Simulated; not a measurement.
**BiTe: the equilibrium cell**

Aim: relax the cell and atoms of BiTe.

Program: an electronic-structure code. Level of theory: DFT PBEsol, scalar-relativistic, plane waves, PAW. These are calculated values, not measurements.

1 further run of the same task is left out (for a known fault of the program).

## 1. The system as given

It takes space group Pmma (No. 51, orthorhombic). Conventional cell: a = 7.881 Å, b = 3.941 Å, c = 7.881 Å, α = 90.00°, β = 90.00°, γ = 90.00°. Around Bi (site symmetry mm2) lie 4 Te at 3.41 Å and 4 Bi at 3.41 Å. Around Te (site symmetry mm2) lie 4 Bi at 3.41 Å and 4 Te at 3.41 Å. Bi (site symmetry 2/m) has 4 Bi at 3.41 Å and 4 Te at 3.41 Å as nearest neighbours. Te (site symmetry 2/m) is surrounded by 4 Bi at 3.41 Å and 4 Te at 3.41 Å.

Coordinates:

```
Bi Te
1.0
     7.88123    0.00000    0.00000
     0.00000    7.88123    0.00000
     0.00000    0.00000    7.88123
Bi Te
8 8
Direct
  0.00000 0.00000 0.00000
  0.00000 0.00000 0.50000
  0.25000 0.25000 0.25000
  0.50000 0.50000 0.00000
  0.25000 0.75000 0.25000
  0.25000 0.25000 0.75000
  0.50000 0.50000 0.50000
  0.25000 0.75000 0.75000
  0.50000 0.00000 0.00000
  0.00000 0.50000 0.00000
  0.50000 0.00000 0.50000
  0.75000 0.25000 0.25000
  0.00000 0.50000 0.50000
  0.75000 0.75000 0.25000
  0.75000 0.25000 0.75000
  0.75000 0.75000 0.75000
```

## 2. Quick check of gap, pressure and forces

Contents of input.yaml:

```yaml
crystal:
  lattice:
    - [7.8812278, 0.0, 0.0]
    - [0.0, 7.8812278, 0.0]
    - [0.0, 0.0, 7.8812278]
  atoms:
    - { symbol: Bi, position: [0.0, 0.0, 0.0] }
    - { symbol: Te, position: [0.5, 0.0, 0.0] }
    - { symbol: Te, position: [0.0, 0.5, 0.0] }
    - { symbol: Bi, position: [0.0, 0.0, 0.5] }
    - { symbol: Bi, position: [0.25, 0.25, 0.25] }
    - { symbol: Bi, position: [0.5, 0.5, 0.0] }
    - { symbol: Te, position: [0.5, 0.0, 0.5] }
    - { symbol: Te, position: [0.75, 0.25, 0.25] }
    - { symbol: Te, position: [0.0, 0.5, 0.5] }
    - { symbol: Bi, position: [0.25, 0.75, 0.25] }
    - { symbol: Bi, position: [0.25, 0.25, 0.75] }
    - { symbol: Bi, position: [0.5, 0.5, 0.5] }
    - { symbol: Te, position: [0.75, 0.75, 0.25] }
    - { symbol: Te, position: [0.75, 0.25, 0.75] }
    - { symbol: Bi, position: [0.25, 0.75, 0.75] }
    - { symbol: Te, position: [0.75, 0.75, 0.75] }
basis:
  ecutwfc: 420
kpoints:
  mp_grid: { grid: [2, 2, 2] }
hamiltonian:
  xc: pbesol
scf:
  occupations: { method: gaussian, width: 0.1 }
output:
  forces: true
  stress: true
  eigenvalues: true
```

Started as:

```sh
> dft run input.yaml --threads 4 --pin off --max-ram 10240MiB --backend cpu --events-out ev --progress --plain --runs-dir out
```

What it wrote, shortened:

```text
[...]
SCF converged after 8 iterations
Free energy (F): -153146.298171 eV
[...]
E sigma→0 (E₀):  -153146.261666 eV
Entropy (-TS):   -0.073010 eV (-4.563 meV/atom)
Fermi energy:    10.963170 eV
[...]
--- Forces (eV/Å), atoms counted from 1 ---
  atom   1  Bi    -0.31065235    -0.00000000     0.00000000
  atom   2  Te    -0.29093214     0.00000000     0.00000000
  atom   3  Te     0.29093214     0.00000000     0.00000000
  atom   4  Bi    -0.31065235    -0.00000000     0.00000000
  atom   5  Bi     0.00000000     0.00000000     0.00000000
  atom   6  Bi     0.31065235     0.00000000     0.00000000
  atom   7  Te    -0.29093214     0.00000000     0.00000000
  atom   8  Te    -0.00000000     0.00000000    -0.00000000
[...]
--- Stress (GPa, compression-positive) ---
       -3.186874       0.000000       0.000000
        0.000000      -2.902668       0.000000
        0.000000       0.000000      -3.380845
  P = ⅓ Tr σ = -3.1568 GPa (-31.568 kbar)
--- Band table (eV; the first three rows and the last of 8) ---
[...]
```

Run time: 10 s. Hardware: 4 threads of Intel Xeon Platinum 8259CL at 2.50GHz (Skylake/Cascade Lake), shared host; peak memory 1.8 GiB.

From the probe: pressure -3.2 GPa, largest force 0.31 eV/Å, gap on this mesh none (metal). By this gap the next run takes a mesh of 6×6×6.

## 3. Full relaxation

input.yaml: that of step 2 with these lines changed.

```diff
@@ -25,3 +25,3 @@
 kpoints:
-  mp_grid: { grid: [2, 2, 2] }
+  mp_grid: { grid: [6, 6, 6] }
 hamiltonian:
@@ -34 +34,10 @@
   eigenvalues: true
+  write_density: true
+  write_potential: true
+  elf: true
+  volumetric_format: npy
+relax:
+  adjacent_minimum: "off"
+  f_tol: 0.005
+  max_steps: 80
+  cell: { stress_tol: 0.05 }
```

Started as:

```sh
> dft run input.yaml --threads 4 --pin off --max-ram 10240MiB --backend cpu --events-out ev --progress --plain --runs-dir out
```

What it wrote:

```text
Warning: RAYON_NUM_THREADS=4 ignored (pool sized by the plan → 4); use --threads N
Engine: dft, x86_64-unknown-linux-gnu
Pseudopotentials: kind: paw
Pseudopotential: Bi, paw, valence charge 15, recommended cutoff 420 eV (normal), Bi.paw
Pseudopotential: Te, paw, valence charge 16, recommended cutoff 420 eV (normal), Te.paw
Functional definition: PBEsol
  exchange = pbesol_x
  correlation = pbesol_c
Crystal: 16 atoms, lattice volume = 489.533 Å³
Basis set: ecut = 420 eV, 9627 PW (Γ), exchange–correlation on 108×108×108 points (8 copies of the dense FFT grid, shifted against one another)
Bands: 149, of which v1, the nominal top of the filled ones, is band 124 counted from 1 (123 counted from 0)
Symmetry: 16 space group operations
Space group: Pmma (ITA 51), of the structure as read, at distance tolerance 7.9e-5 Å
k-points: 64 of 216
Non-local potential: Bi, projectors of the file, l = 0: 2, l = 1: 2, l = 2: 2, l = 3: 2
Non-local potential: Te, projectors of the file, l = 0: 2, l = 1: 2, l = 2: 2, l = 3: 2
PAW form: soft (Blöchl's): semilocal exchange-correlation on the pseudo side does not see the compensation charge
PAW frozen core: Bi, regenerated for the run's functional, and the local potential with it (the file was generated under x = pbe(κ = 0.804, μ = 0.2195149727645171), c = pbe(β = 0.06672455060314922))
PAW frozen core: Te, regenerated for the run's functional, and the local potential with it (the file was generated under x = pbe(κ = 0.804, μ = 0.2195149727645171), c = pbe(β = 0.06672455060314922))
PAW one-centre angular grid: Bi, 590 points (default); XC on 64 Gauss nodes
PAW one-centre angular grid: Te, 590 points (default); XC on 64 Gauss nodes
Initial density: superposition of atomic densities (neutral atoms: chi_scale 0, normalization atom), corrected by the library's trained network
Initial wavefunctions: pseudopotential atomic-orbital guess
Functional: x = pbesol(κ = 0.804, μ = 0.12345679012345678), c = pbesol(β = 0.046)
SCF iter   1: F=—  HF=-153146.143219 eV  |F-HF|=—  |Δ(HF+E_count)|=         —  Δρ=1.91e-3  dr2=3.83e-2  ethr=1.77e-3  ⟨swp⟩=8.8  Hψ=40283  notcnv=0  defer=127
preconditioner: auto → Kerker (q_TF=auto, 2.436 Å⁻¹)  [metal: Δε(μ)=0.007 eV  Ē_g=8.055 eV  σ=0.100 eV  W_gap=0.04  n_scr=122 (ndim 8)  ℏωp=15.7 eV  f_vac=0.000  D(μ)=11.41/eV (n_scr^D=80)]
SCF iter   2: F=—  HF=-153146.124169 eV  |F-HF|=—  |Δ(HF+E_count)|=   1.90e-2  Δρ=1.23e-3  dr2=1.53e-2  ethr=1.54e-5  ⟨swp⟩=2.0  Hψ=16335  notcnv=0  defer=138
SCF iter   3: F=—  HF=-153146.122068 eV  |F-HF|=—  |Δ(HF+E_count)|=   2.10e-3  Δρ=4.26e-4  dr2=7.87e-4  ethr=6.17e-6  ⟨swp⟩=2.0  Hψ=13934  notcnv=0  defer=138
SCF iter   4: F=—  HF=-153146.121808 eV  |F-HF|=—  |Δ(HF+E_count)|=   2.59e-4  Δρ=1.67e-4  dr2=2.58e-4  ethr=3.17e-7  ⟨swp⟩=2.0  Hψ=13833  notcnv=0  defer=138
SCF iter   5: F=—  HF=-153146.121784 eV  |F-HF|=—  |Δ(HF+E_count)|=   2.46e-5  Δρ=4.14e-5  dr2=2.15e-5  ethr=1.04e-7  ⟨swp⟩=2.9  Hψ=16444  notcnv=0  defer=138
SCF iter   6: F=—  HF=-153146.122046 eV  |F-HF|=—  |Δ(HF+E_count)|=   2.63e-4  Δρ=1.15e-5  dr2=2.29e-6  ethr=8.66e-9  ⟨swp⟩=3.0  Hψ=17583  notcnv=0  defer=138
SCF iter   7: F=—  HF=-153146.122046 eV  |F-HF|=—  |Δ(HF+E_count)|=   4.15e-7  Δρ=6.92e-6  dr2=2.59e-7  ethr=9.25e-10  ⟨swp⟩=2.0  Hψ=16488  notcnv=0  defer=138
SCF iter   8: F=-153146.122046 eV  HF=-153146.122046 eV  |F-HF|=1.66e-8  |Δ(HF+E_count)|=   8.47e-8  Δρ=1.26e-6  dr2=2.05e-8  ethr=4.03e-11  ⟨swp⟩=18.6  Hψ=85537  notcnv=0
SCF 1 converged in 8 iterations: F = -153146.122046 eV  dr2 = 2.05e-8
relax step   1: F+E_penalty+E_count = -153146.12204588 eV  Δ(F+E_penalty+E_count) = +0.000e0 eV  max|allowed force component| = 3.790e-1 eV/Å  Δτ_max = 0.0000 Å  P = -3.384 GPa  Ω = 489.533 Å³  (8 SCF iters, dr2 threshold 1.00e-7 eV, accepted)
[... from here on, the SCF cycles and remarks between the steps are left out, and one step in 2 is shown ...]
relax step   2: F+E_penalty+E_count = -153146.60979701 eV  Δ(F+E_penalty+E_count) = -4.878e-1 eV  max|allowed force component| = 2.593e-1 eV/Å  Δτ_max = 0.1473 Å  P = +2.886 GPa  Ω = 442.724 Å³  energy of the carried Pulay correction = +9.224e-3 eV  (6 SCF iters, dr2 threshold 1.60e-6 eV, accepted)
relax step   4: F+E_penalty+E_count = -153147.26750129 eV  Δ(F+E_penalty+E_count) = -4.192e-1 eV  max|allowed force component| = 2.338e-1 eV/Å  Δτ_max = 0.2000 Å  P = +0.691 GPa  Ω = 467.239 Å³  energy of the carried Pulay correction = +4.280e-3 eV  (7 SCF iters, dr2 threshold 1.60e-6 eV, accepted)
relax step   6: F+E_penalty+E_count = -153147.50509238 eV  Δ(F+E_penalty+E_count) = -1.047e-1 eV  max|allowed force component| = 9.672e-2 eV/Å  Δτ_max = 0.0916 Å  P = +0.063 GPa  Ω = 485.262 Å³  energy of the carried Pulay correction = +8.047e-4 eV  (6 SCF iters, dr2 threshold 1.60e-6 eV, accepted)
relax step   8: F+E_penalty+E_count = -153148.34852649 eV  Δ(F+E_penalty+E_count) = -4.857e-1 eV  max|allowed force component| = 3.209e-1 eV/Å  Δτ_max = 0.1894 Å  P = +0.223 GPa  Ω = 495.144 Å³  energy of the carried Pulay correction = -1.047e-3 eV  (6 SCF iters, dr2 threshold 1.60e-6 eV, accepted)
relax step  10: F+E_penalty+E_count = -153148.89704848 eV  Δ(F+E_penalty+E_count) = -2.844e-1 eV  max|allowed force component| = 1.878e-1 eV/Å  Δτ_max = 0.1951 Å  P = -0.758 GPa  Ω = 517.312 Å³  energy of the carried Pulay correction = -5.068e-3 eV  (6 SCF iters, dr2 threshold 1.60e-6 eV, accepted)
relax step  12: F+E_penalty+E_count = -153149.24549226 eV  Δ(F+E_penalty+E_count) = -1.279e-1 eV  max|allowed force component| = 1.013e-1 eV/Å  Δτ_max = 0.1923 Å  P = -0.143 GPa  Ω = 518.705 Å³  energy of the carried Pulay correction = -5.315e-3 eV  (6 SCF iters, dr2 threshold 1.08e-6 eV, accepted)
relax step  14: F+E_penalty+E_count = -153149.31305080 eV  Δ(F+E_penalty+E_count) = -2.961e-2 eV  max|allowed force component| = 5.509e-2 eV/Å  Δτ_max = 0.0933 Å  P = -0.024 GPa  Ω = 519.983 Å³  energy of the carried Pulay correction = -5.541e-3 eV  (5 SCF iters, dr2 threshold 1.60e-6 eV, accepted)
relax step  16: F+E_penalty+E_count = -153149.32127128 eV  Δ(F+E_penalty+E_count) = -8.512e-4 eV  max|allowed force component| = 3.385e-3 eV/Å  Δτ_max = 0.0336 Å  P = -0.006 GPa  Ω = 519.820 Å³  energy of the carried Pulay correction = -5.512e-3 eV  (7 SCF iters, dr2 threshold 3.89e-9 eV, accepted)
relax step  18: F+E_penalty+E_count = -153149.32153873 eV  Δ(F+E_penalty+E_count) = +1.383e-4 eV  max|allowed force component| = 5.201e-3 eV/Å  Δτ_max = 0.0259 Å  P = -0.053 GPa  Ω = 520.231 Å³  energy of the carried Pulay correction = -5.585e-3 eV  (7 SCF iters, dr2 threshold 6.36e-9 eV, rejected (line search))
relax step  20: F+E_penalty+E_count = -153149.32171563 eV  Δ(F+E_penalty+E_count) = -7.025e-6 eV  max|allowed force component| = 3.526e-4 eV/Å  Δτ_max = 0.0085 Å  P = -0.003 GPa  Ω = 519.787 Å³  energy of the carried Pulay correction = -5.506e-3 eV  (8 SCF iters, accepted)
relax step  22: F+E_penalty+E_count = -153149.38852833 eV  Δ(F+E_penalty+E_count) = +7.358e-3 eV  max|allowed force component| = 5.708e-2 eV/Å  Δτ_max = 0.0858 Å  P = -0.194 GPa  Ω = 524.761 Å³  energy of the carried Pulay correction = -9.085e-4 eV  (6 SCF iters, dr2 threshold 5.84e-7 eV, rejected (line search))
relax step  24: F+E_penalty+E_count = -153149.40117872 eV  Δ(F+E_penalty+E_count) = -3.276e-5 eV  max|allowed force component| = 1.292e-4 eV/Å  Δτ_max = 0.0010 Å  P = +0.001 GPa  Ω = 522.837 Å³  energy of the carried Pulay correction = -5.558e-4 eV  (5 SCF iters, dr2 threshold 6.36e-9 eV, accepted)
relax step  26: F+E_penalty+E_count = -153149.40175232 eV  Δ(F+E_penalty+E_count) = -5.432e-4 eV  max|allowed force component| = 3.908e-4 eV/Å  Δτ_max = 0.0000 Å  P = +0.000 GPa  Ω = 522.836 Å³  stress off target by 7.07e-3 GPa  SCF on the basis re-selected at this cell (its energy is not comparable with the rows above)  (5 SCF iters)
[... 1 line left out ...]
SCF converged after 5 iterations
Free energy (F): -153149.401752 eV
Harris-Foulkes:  -153149.401752 eV  (|F-HF|=0.00e0)
Internal energy: -153149.350512 eV  (E = F + TS)
E sigma→0 (E₀):  -153149.376132 eV
Entropy (-TS):   -0.051241 eV (-3.203 meV/atom)
Fermi energy:    10.184748 eV
--- Per-component energies (eV) ---
  E_band       = -2820.487238
  E_kinetic    = 3865.825686
  E_local      = -21671.689104  (includes V_loc(G=0)·N_el)
  E_nonlocal   = 2034.608300
  E_hartree    = 10138.306747
  E_xc         = -2192.296538
  E_vxc        = -1990.005951  (∫ρ·V_xc dr)
  E_paw        = -120750.382758  (= ΣΔE_a)
  E_vpaw       = -5335.835340  (= ΣTr[D̂ρ^β])
  E_aug_tail   = -0.005161  (compensation charges beyond the density's cutoff)
  E_ewald      = -24577.434224
  E_core_change = 3.716539  (= ΣΔE_core)
  E_smearing   = -0.051241  (= −TS)
  E_closure    = 0.000000  (closes the sum)
  Σ components = -153149.401752   (vs F -153149.401752, Δ=0.00e0)
--- Forces (eV/Å), atoms counted from 1 ---
  atom   1  Bi    -0.00014323    -0.00000000     0.00000000
  atom   2  Te    -0.00039080    -0.00000000     0.00000000
  atom   3  Te     0.00039080     0.00000000    -0.00000000
  atom   4  Bi    -0.00014323    -0.00000000     0.00000000
  atom   5  Bi     0.00000000     0.00000000     0.00000000
  atom   6  Bi     0.00014323     0.00000000    -0.00000000
  atom   7  Te    -0.00039080     0.00000000     0.00000000
  atom   8  Te    -0.00000000     0.00000000    -0.00000000
  atom   9  Te     0.00039080     0.00000000    -0.00000000
  atom  10  Bi     0.00000000     0.00000000     0.00000000
  atom  11  Bi     0.00000000     0.00000000     0.00000000
  atom  12  Bi     0.00014323     0.00000000    -0.00000000
  atom  13  Te     0.00000000     0.00000000     0.00000000
  atom  14  Te     0.00000000    -0.00000000     0.00000000
  atom  15  Bi     0.00000000     0.00000000     0.00000000
  atom  16  Te    -0.00000000     0.00000000     0.00000000
  max |Σ_I F_I| component: 2.98e-19 eV/Å
--- Stress (GPa, compression-positive) ---
       -0.001291       0.000000       0.000000
        0.000000       0.007071       0.000000
        0.000000       0.000000      -0.004704
  P = ⅓ Tr σ = 0.0004 GPa (0.004 kbar)
--- Band table (eV; the first three rows and the last of 64) ---
[... 4 lines left out ...]
--- Relaxed structure (24 steps of the walk, 22 accepted, 2 SCFs on fresh bases) ---
  F+E_penalty+E_count = -153149.40175232 eV   max|allowed force component| = 3.908e-4 eV/Å   (the final SCF, on the basis selected at the relaxed cell)
  cell:  # Å, volume = 522.8358 Å³
    - [6.415393230892439, -5.416677968589101e-33, 0.0]
    - [-5.416677968589101e-33, 9.043691894211866, 0.0]
    - [0.0, 0.0, 9.01148316779849]
  atoms:
    - { symbol: Bi, position: [-0.24967566503142444, 6.153753565326625e-35, 2.861110970735091e-35] }
    - { symbol: Te, position: [0.25053241816816463, 1.8480575772551037e-35, -2.1933238929121292e-35] }
    - { symbol: Te, position: [0.24946758183183534, 0.49999999999999994, -6.612430702201957e-36] }
    - { symbol: Bi, position: [-0.24967566503142444, 4.989181226582602e-35, 0.5] }
    - { symbol: Bi, position: [0.25, 0.24999999999999997, 0.25] }
    - { symbol: Bi, position: [0.7496756650314244, 0.49999999999999994, 8.732241711986722e-36] }
    - { symbol: Te, position: [0.25053241816816463, 7.045677564518391e-35, 0.5] }
    - { symbol: Te, position: [0.7500000000000001, 0.24999999999999997, 0.25] }
    - { symbol: Te, position: [0.24946758183183534, 0.49999999999999994, 0.5] }
    - { symbol: Bi, position: [0.25, 0.75, 0.25] }
    - { symbol: Bi, position: [0.25, 0.24999999999999997, 0.75] }
    - { symbol: Bi, position: [0.7496756650314244, 0.49999999999999994, 0.5] }
    - { symbol: Te, position: [0.7500000000000001, 0.75, 0.25] }
    - { symbol: Te, position: [0.7500000000000001, 0.24999999999999997, 0.75] }
    - { symbol: Bi, position: [0.25, 0.75, 0.75] }
    - { symbol: Te, position: [0.7500000000000001, 0.75, 0.75] }
```

Wall time 42 min (4 threads of Intel Xeon Platinum 8259CL at 2.50GHz (Skylake/Cascade Lake), shared host); peak memory 4.1 GiB.

Step by step:

| step | E - E(step 1) (eV/cell) | largest force component (eV/Å) | pressure (GPa) | volume (Å³) |
| --- | --- | --- | --- | --- |
| 1 | 0.0000 | 0.3790 | -3.38 | 489.53 |
| 2 | -0.4878 | 0.2593 | 2.89 | 442.72 |
| 3 | -0.7262 | 0.3088 | 0.75 | 457.64 |
| 4 | -1.1455 | 0.2338 | 0.69 | 467.24 |
| 5 | -1.2783 | 0.1317 | 0.59 | 479.85 |
| 6 | -1.3830 | 0.0967 | 0.06 | 485.26 |
| 7 | -1.7408 | 0.2072 | -0.21 | 492.82 |
| 8 | -2.2265 | 0.3209 | 0.22 | 495.14 |
| 9 | -2.4906 | 0.3520 | -0.03 | 504.49 |
| 10 | -2.7750 | 0.1878 | -0.76 | 517.31 |
| 11 | -2.9956 | 0.1313 | 0.01 | 514.44 |
| 12 | -3.1234 | 0.1013 | -0.14 | 518.71 |
| 13 | -3.1614 | 0.1768 | 0.09 | 519.76 |
| 14 | -3.1910 | 0.0551 | -0.02 | 519.98 |
| 15 | -3.1984 | 0.0079 | 0.00 | 519.71 |
| 16 | -3.1992 | 0.0034 | -0.01 | 519.82 |
| 17 | -3.1996 | 0.0014 | 0.03 | 519.45 |
| 18 | -3.1995 | 0.0052 | -0.05 | 520.23 |
| 19 | -3.1997 | 0.0008 | 0.00 | 519.76 |
| 20 | -3.1997 | 0.0004 | 0.00 | 519.79 |
| 21 | -3.2738 | 0.0004 | 0.32 | 519.79 |
| 22 | -3.2665 | 0.0571 | -0.19 | 524.76 |
| 23 | -3.2791 | 0.0002 | 0.03 | 522.58 |
| 24 | -3.2791 | 0.0001 | 0.00 | 522.84 |
| 25 | -3.2792 | 0.0004 | 0.00 | 522.84 |
| 26 | -3.2797 | 0.0004 | 0.00 | 522.84 |

Step 1 is the start. Steps 21, 26 each repeat the geometry before them on a plane-wave basis chosen anew, so the energy can jump there without any move. Steps 18, 22 were tried and not accepted.

|  | before | after | change |
| --- | --- | --- | --- |
| a (Å) | 7.881 | 6.415 | -18.6 % |
| b (Å) | 7.881 | 9.044 | +14.7 % |
| c (Å) | 7.881 | 9.011 | +14.3 % |
| volume (Å³/atom) | 30.60 | 32.68 | +6.8 % |
| shortest distance (Å) | 3.413 | 3.192 | -6.5 % |
| space group (0.01 Å) | Pmma | Immm | changed |

Forces and stress were held to the start's 16 operations: a distortion of lower symmetry was not tested.

Density in a lattice plane of the grid's cell (edges 9.04 and 9.01 Å, at 0.249 of the third edge), which holds Te and Bi.

Values in e/Å³, 12 rows by 12 columns:
```
 1.74  0.53  0.17  0.14  0.17  0.53  1.75  0.53  0.17  0.14  0.17  0.53
 0.16  0.17  0.58  2.19  0.58  0.17  0.16  0.17  0.58  2.19  0.58  0.17
 0.06  0.14  2.17  7.70  2.17  0.14  0.06  0.14  2.17  7.70  2.17  0.14
 0.16  0.17  0.58  2.19  0.58  0.17  0.16  0.17  0.58  2.19  0.58  0.17
 1.74  0.53  0.17  0.14  0.17  0.53  1.75  0.53  0.17  0.14  0.17  0.53
17.10  1.72  0.16  0.06  0.16  1.72 17.11  1.72  0.16  0.06  0.16  1.72
 1.74  0.53  0.17  0.14  0.17  0.53  1.75  0.53  0.17  0.14  0.17  0.53
 0.16  0.17  0.58  2.19  0.58  0.17  0.16  0.17  0.58  2.19  0.58  0.17
 0.06  0.14  2.17  7.70  2.17  0.14  0.06  0.14  2.17  7.70  2.17  0.14
 0.16  0.17  0.58  2.19  0.58  0.17  0.16  0.17  0.58  2.19  0.58  0.17
 1.74  0.53  0.17  0.14  0.17  0.53  1.75  0.53  0.17  0.14  0.17  0.53
17.10  1.72  0.16  0.06  0.16  1.72 17.11  1.72  0.16  0.06  0.16  1.72
```
Columns run along the first of these edges and rows up along the second, over one cell in 12 and 12 even steps from the bottom left corner. Atoms in the plane (fractional): Te at (0.00, 1.00), Te at (0.50, 1.00), Bi at (0.25, 0.25), Te at (0.00, 0.50), Te at (0.50, 0.50), Bi at (0.75, 0.25), Bi at (0.25, 0.75), Bi at (0.75, 0.75).

ELF in the same plane.

Ten even steps from ' ' (0.04) to '@' (0.59):
```
..--%%@@**::..::**@@%%--..--%%@@**::..::**@@%%--
%%%%@@%%++++++++++%%@@%%%%%%@@%%++++++++++%%@@%%
@@@@##****######****##@@@@@@##****######****##@@
----==**##==::==##**==------==**##==::==##**==--
  ..==****..--..****==..  ..==****..--..****==..
----==**##==::==##**==------==**##==::==##**==--
@@@@##****######****##@@@@@@##****######****##@@
%%%%@@%%++++++++++%%@@%%%%%%@@%%++++++++++%%@@%%
..--%%@@**::..::**@@%%--..--%%@@**::..::**@@%%--
..  **@@##::  ::##@@**  ::  **@@##::  ::##@@**  
..--%%@@**::..::**@@%%--..--%%@@**::..::**@@%%--
%%%%@@%%++++++++++%%@@%%%%%%@@%%++++++++++%%@@%%
@@@@##****######****##@@@@@@##****######****##@@
----==**##==::==##**==------==**##==::==##**==--
  ..==****..--..****==..  ..==****..--..****==..
----==**##==::==##**==------==**##==::==##**==--
@@@@##****######****##@@@@@@##****######****##@@
%%%%@@%%++++++++++%%@@%%%%%%@@%%++++++++++%%@@%%
..--%%@@**::..::**@@%%--..--%%@@**::..::**@@%%--
..  **@@##::  ::##@@**  ::  **@@##::  ::##@@**  
```
Columns run along the first of these edges and rows up along the second, over one cell in 24 and 20 even steps from the bottom left corner. Atoms in the plane (fractional): Te at (0.00, 1.00), Te at (0.50, 1.00), Bi at (0.25, 0.25), Te at (0.00, 0.50), Te at (0.50, 0.50), Bi at (0.75, 0.25), Bi at (0.25, 0.75), Bi at (0.75, 0.75).

Both are smooth fields of the valence electrons: close to the nuclei they are not physical.

Maxima of ELF outside the ion cores: 0.61 on the Te–Bi line, 1.2 Å from Te; 0.61 beside Te, off the lines to its neighbours, 1.3 Å from Te.

## 4. What came out

| quantity | value |
| --- | --- |
| relaxed cell (conventional) | a = 4.506 Å, b = 4.522 Å, c = 6.415 Å, α = 90.00°, β = 90.00°, γ = 90.00° |
| space group (0.01 Å) | Immm (No. 71) |
| volume | 32.68 Å³/atom |
| formation energy (elements from runs with the same settings, not shown) | -0.08 eV/atom |
| energy, smearing taken to zero | -9571.8360 eV/atom |
| gap on the mesh | none (metal) |
| remaining pressure | 0.00 GPa |

**Reading.** Relaxation raised the volume by 6.8 %. The shape changed too: the edges of the input's cell moved by -18.6, +14.7, +14.3 %. The mesh shows no gap. The runs treat Bi, Te without spin-orbit coupling.
